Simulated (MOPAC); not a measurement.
**BHBrCl (SMILES ClBBr): PM6-DH+**

Aim: the vertical ionisation energy of BHBrCl at PM6-DH+, from 2 runs. 

The results are computed with MOPAC 23.2.5.

1 further run of the same task is left out (set aside as unsound or not needed).

## (1) The molecule

The species is BHBrCl (4 atoms), meant as a singlet with charge 0. As SMILES, `ClBBr`. The shape was relaxed beforehand at PM6-DH+.

Bond lengths: Cl1–B2 1.737 Å, B2–Br3 1.914 Å, B2–H4 1.190 Å. Angles: Cl1–B2–Br3 120.4°, Cl1–B2–H4 120.5°, Br3–B2–H4 119.1°.

## (2) Vibrational wavenumbers at PM6-DH+

Contents of bbrclh.mop:

```
FORCE THERMO PM6-DH+ AUX(PRECISION=6) THREADS=1
BBrClH, PM6-DH+

Cl -1.592972 1 -0.571254 1 0.189185 1
B -0.024491 1 0.113861 1 -0.104705 1
Br 1.535009 1 -0.659353 1 0.691423 1
H 0.095782 1 1.069228 1 -0.803283 1
```

Run with:

```console
$ mopac bbrclh.mop
```

bbrclh.out:

```text
MOPAC v23.2.5
PM6-DH+ CALCULATION RESULTS
[...]
           Empirical Formula: H Cl B Br  =     4 atoms
      MOLECULAR POINT GROUP   :   Cs
[...]
 DIPOLE           X         Y         Z       TOTAL
 POINT-CHG.     0.288    -1.898     0.000     1.919
 HYBRID        -0.152     0.784    -0.000     0.799
 SUM            0.136    -1.113    -0.000     1.122
          GRADIENT NORM =   0.04243
[...]
          ZERO POINT ENERGY       8.856 KCAL/MOL
[...]
 FREQUENCY           208.00         B 2 -- Br3         +34.9% (177.6%)     21.5%
[...]
 FREQUENCY           600.76         B 2 -- Br3         +42.6% (137.5%)     75.5%
[...]
 FREQUENCY           698.27         B 2 -- H 4         +81.3% ( 98.8%)      0.0%
[...]
 FREQUENCY           873.63         Cl1 -- B 2         +40.6% ( 96.9%)     98.3%
[...]
 FREQUENCY           954.09         B 2 -- H 4         +83.2% ( 99.6%)      0.0%
[...]
 FREQUENCY          2860.18         B 2 -- H 4         +98.2% (100.0%)    100.0%
[...]
   TEMP. (K)   PARTITION FUNCTION   H.O.F.    ENTHALPY  HEAT CAPACITY ENTROPY
                                   KCAL/MOL   CAL/MOLE    CAL/K/MOL  CAL/K/MOL
 298.00  VIB.     0.1773D+01                   579.6198     4.6562     3.0829
         ROT.     0.6802D+05                   888.2803     2.9808    25.0936
         INT.     0.1206D+06                  1467.9001     7.6370    28.1765
         TRA.     0.1387D+28                  1480.4672     4.9680    40.4323
         TOT.                      -38.485    2948.3673    12.6050    68.6089
 200.00  VIB.     0.1318D+01                   215.4807     2.7401     1.6267
         ROT.     0.3740D+05                   596.1613     2.9808    23.9049
[...]
           FORCE CONSTANT IN CARTESIAN COORDINATES (Millidynes/A)
    ATOM   CHEMICAL       X               Y               Z
   NUMBER   SYMBOL  FORCE CONSTANT  FORCE CONSTANT  FORCE CONSTANT
      1      Cl        3.799646        0.311343        0.093062
      2       B        4.955455        5.129292        1.021073
      3      Br        0.936519        2.123212        0.074111
      4       H        1.564878        3.431087        0.191166
[...]
 * JOB ENDED NORMALLY *
[...]
```

Wall time 0.1 s (1 thread of Intel Xeon 6975P-C (Granite Rapids), shared host).

## (3) The doublet cation: the energy at PM6-DH+

Contents of input.mop:

```
UHF DISP DOUBLET CHARGE=1 1SCF PM6-DH+ AUX(PRECISION=6) T=10M THREADS=1
BBrClH

Cl    -1.592972 +1    -0.571254 +1     0.189185 +1
B     -0.024491 +1     0.113861 +1    -0.104705 +1
Br     1.535009 +1    -0.659353 +1     0.691423 +1
H      0.095782 +1     1.069228 +1    -0.803283 +1
```

Run with:

```console
$ mopac input.mop
```

input.out:

```text
MOPAC v23.2.5
PM6-DH+ CALCULATION RESULTS

 *  PM6-DH+    - CORRECT DISPERSION AND HYDROGEN BOND TERMS USING PM6-DH+
 *  DOUBLET    - SPIN STATE DEFINED AS A DOUBLET
 *  UHF        - UNRESTRICTED HARTREE-FOCK CALCULATION
 *
 *
 *
 *                 CHARGE ON SYSTEM = +1
 *
 *
 *
 *  1SCF       - DO 1 SCF AND THEN STOP
 *  THREADS=1  - MULTI-THREADING NOT USED
 *  AUX        - OUTPUT AUXILIARY INFORMATION
 *  DISP       - PRINT DISPERSION AND HYDROGEN BOND ENERGIES
UHF DISP DOUBLET CHARGE=1 1SCF PM6-DH+ AUX(PRECISION=6) T=10M THREADS=1
 BBrClH

   ATOM   CHEMICAL          X               Y               Z
  NUMBER   SYMBOL      (ANGSTROMS)     (ANGSTROMS)     (ANGSTROMS)

     1      Cl         -1.59297200  *  -0.57125400  *   0.18918500  *
     2       B         -0.02449100  *   0.11386100  *  -0.10470500  *
     3      Br          1.53500900  *  -0.65935300  *   0.69142300  *
     4       H          0.09578200  *   1.06922800  *  -0.80328300  *

          CARTESIAN COORDINATES

    NO.       ATOM           X           Y           Z

     1        Cl         -1.5930     -0.5713      0.1892
     2         B         -0.0245      0.1139     -0.1047
     3        Br          1.5350     -0.6594      0.6914
     4         H          0.0958      1.0692     -0.8033

 "Third-Generation Hydrogen-Bonding Corrections for Semiempirical QM Methods and Force Fields"

           Empirical Formula: H Cl B Br  =     4 atoms

      MOLECULAR POINT GROUP   :   Cs

 DOUBLET STATE CALCULATION

          UHF CALCULATION, NO. OF ALPHA ELECTRONS =    9
                           NO. OF BETA  ELECTRONS =    8

 -------------------------------------------------------------------------------
 UHF DISP DOUBLET CHARGE=1 1SCF PM6-DH+ AUX(PRECISION=6) T=10M THREADS=1
 BBrClH

     1SCF WAS SPECIFIED, SO BFGS WAS NOT USED
     SCF FIELD WAS ACHIEVED

                              PM6-DH+ CALCULATION

          FINAL HEAT OF FORMATION =        201.03374 KCAL/MOL =     841.12517 KJ/MOL

          TOTAL ENERGY            =     -12510.18662 KCAL/MOL = ELECTRONIC ENERGY + CORE-CORE REPULSION
          ENERGY OF ATOMS         =      12711.30770 KCAL/MOL
                              SUM =        201.12108 KCAL/MOL
          DISPERSION ENERGY       =         -0.08733 KCAL/MOL
                              SUM =        201.03374 KCAL/MOL = FINAL HEAT OF FORMATION

          TOTAL ENERGY            =       -542.49304 EV
          ELECTRONIC ENERGY       =      -1089.93695 EV
          CORE-CORE REPULSION     =        547.44392 EV
          COSMO AREA              =        102.81 SQUARE ANGSTROMS
          COSMO VOLUME            =         87.82 CUBIC ANGSTROMS

          IONIZATION POTENTIAL    =         16.098989 EV
          ALPHA SOMO LUMO (EV)    =        -16.240 -7.157
          BETA  SOMO LUMO (EV)    =        -16.099 -9.952
          NO. OF ALPHA ELECTRONS  =          9
          NO. OF BETA  ELECTRONS  =          8
          MOLECULAR WEIGHT        =        127.1749         POINT GROUP:  Cs

          MOLECULAR DIMENSIONS (Angstroms)

            Atom       Atom       Distance
           Br     3   Cl     1     3.16927
            H     4   Br     3     2.09407
           Cl     1    B     2     0.00016

          SCF CALCULATIONS        =          1

          WALL-CLOCK TIME         =      0.016 SECONDS
          COMPUTATION TIME        =      0.012 SECONDS

   ATOM   CHEMICAL          X               Y               Z
  NUMBER   SYMBOL      (ANGSTROMS)     (ANGSTROMS)     (ANGSTROMS)

     1      Cl         -1.59297200  *  -0.57125400  *   0.18918500  *
     2       B         -0.02449100  *   0.11386100  *  -0.10470500  *
     3      Br          1.53500900  *  -0.65935300  *   0.69142300  *
     4       H          0.09578200  *   1.06922800  *  -0.80328300  *

                             CARTESIAN COORDINATES

   1   Cl       -1.592972000    -0.571254000     0.189185000
   2    B       -0.024491000     0.113861000    -0.104705000
   3   Br        1.535009000    -0.659353000     0.691423000
   4    H        0.095782000     1.069228000    -0.803283000

           Empirical Formula: H Cl B Br  =     4 atoms

      MOLECULAR POINT GROUP   :   Cs

          ALPHA EIGENVALUES
 -33.14353 -31.17475 -24.29106 -20.82649 -19.74514 -18.82621 -18.22062 -17.02962
 -16.23995  -7.15730  -6.22050  -4.54065  -1.24470  79.63863  79.82559  79.87436
  80.55378  80.55490 100.10080 100.34160 100.65857 101.70322 101.74127

           BETA EIGENVALUES
 -31.03203 -28.94455 -23.76382 -19.44208 -19.30438 -18.38252 -16.88877 -16.09899
  -9.95245  -6.93355  -6.24182  -4.40429  -1.12178  79.71028  79.87651  79.92768
  80.56018  80.56268 102.14929 102.15768 103.18471 103.45894 103.75394

              NET ATOMIC CHARGES AND DIPOLE CONTRIBUTIONS

  ATOM NO.   TYPE          CHARGE      No. of ELECS.   s-Pop       p-Pop       d-Pop
    1         Cl           0.081956        6.9180     1.99306     4.92160     0.00338
    2          B           0.267950        2.7321     1.09798     1.63407
    3         Br           0.491443        6.5086     1.96557     4.53769     0.00530
    4          H           0.158651        0.8413     0.84135
 DIPOLE           X         Y         Z       TOTAL
 POINT-CHG.     0.545     1.848    -1.307     2.328
 HYBRID         0.279    -0.683     0.550     0.920
 SUM            0.824     1.165    -0.757     1.615

          ATOMIC ORBITAL ELECTRON POPULATIONS

     Atom    s        px        py        pz      x^2-y^2     xz        z^2       yz        xy
    1 Cl   1.99306   1.28586   1.79586   1.83988   0.00112   0.00069   0.00041   0.00015   0.00101
    2  B   1.09798   0.61002   0.59396   0.43009
    3 Br   1.96557   1.45515   1.41480   1.66774   0.00143   0.00123   0.00052   0.00077   0.00135
    4  H   0.84135

                    (SZ)    =    0.500000
                    (S**2)  =    0.754817

          ATOMIC ORBITAL SPIN POPULATIONS

    Atom   Total    s     px     py     pz   x^2-y^2  xz     z^2    yz     xy
         Atomic
    1 Cl  0.0389 -0.000  0.029  0.009  0.001 -0.000 -0.000 -0.000  0.000 -0.000
    2  B -0.0461 -0.009 -0.027 -0.004 -0.006
    3 Br  0.9490  0.009  0.225  0.495  0.220 -0.000  0.000 -0.000 -0.000 -0.000
    4  H  0.0582  0.058

 *                    *
 * JOB ENDED NORMALLY *
 *                    *

 TOTAL JOB TIME:             0.03 SECONDS

 == MOPAC DONE ==
```

Run time: 0.04 s. Hardware: 1 thread of Intel Xeon 6975P-C (Granite Rapids), shared host.

## (4) Outcome

At PM6-DH+:

| quantity | value |
| --- | --- |
| run 2, PM6-DH+: heat of formation | -38.5 kcal/mol |
| run 2, PM6-DH+: lowest harmonic wavenumber | 208 cm⁻¹ |
| run 2, PM6-DH+: highest harmonic wavenumber | 2860 cm⁻¹ |
| run 2, PM6-DH+: zero-point energy | 37.1 kJ/mol |
| doublet cation: total energy | -19.93625 Eh |
| doublet cation: HOMO energy (over α and β) | -16.10 eV |
| doublet cation: LUMO energy (over α and β) | -9.95 eV |
| doublet cation: dispersion energy | -0.37 kJ/mol |
| doublet cation: heat of formation | 201.0 kcal/mol |
| doublet cation: ⟨S²⟩ | 0.755 |
| vertical ionisation energy (to the doublet cation) | 10.386 eV |

What this shows: Removing an electron at fixed nuclei costs 10.39 eV (1002 kJ/mol). All 6 modes (run 2, PM6-DH+) are real, so the shape is a minimum at this level.
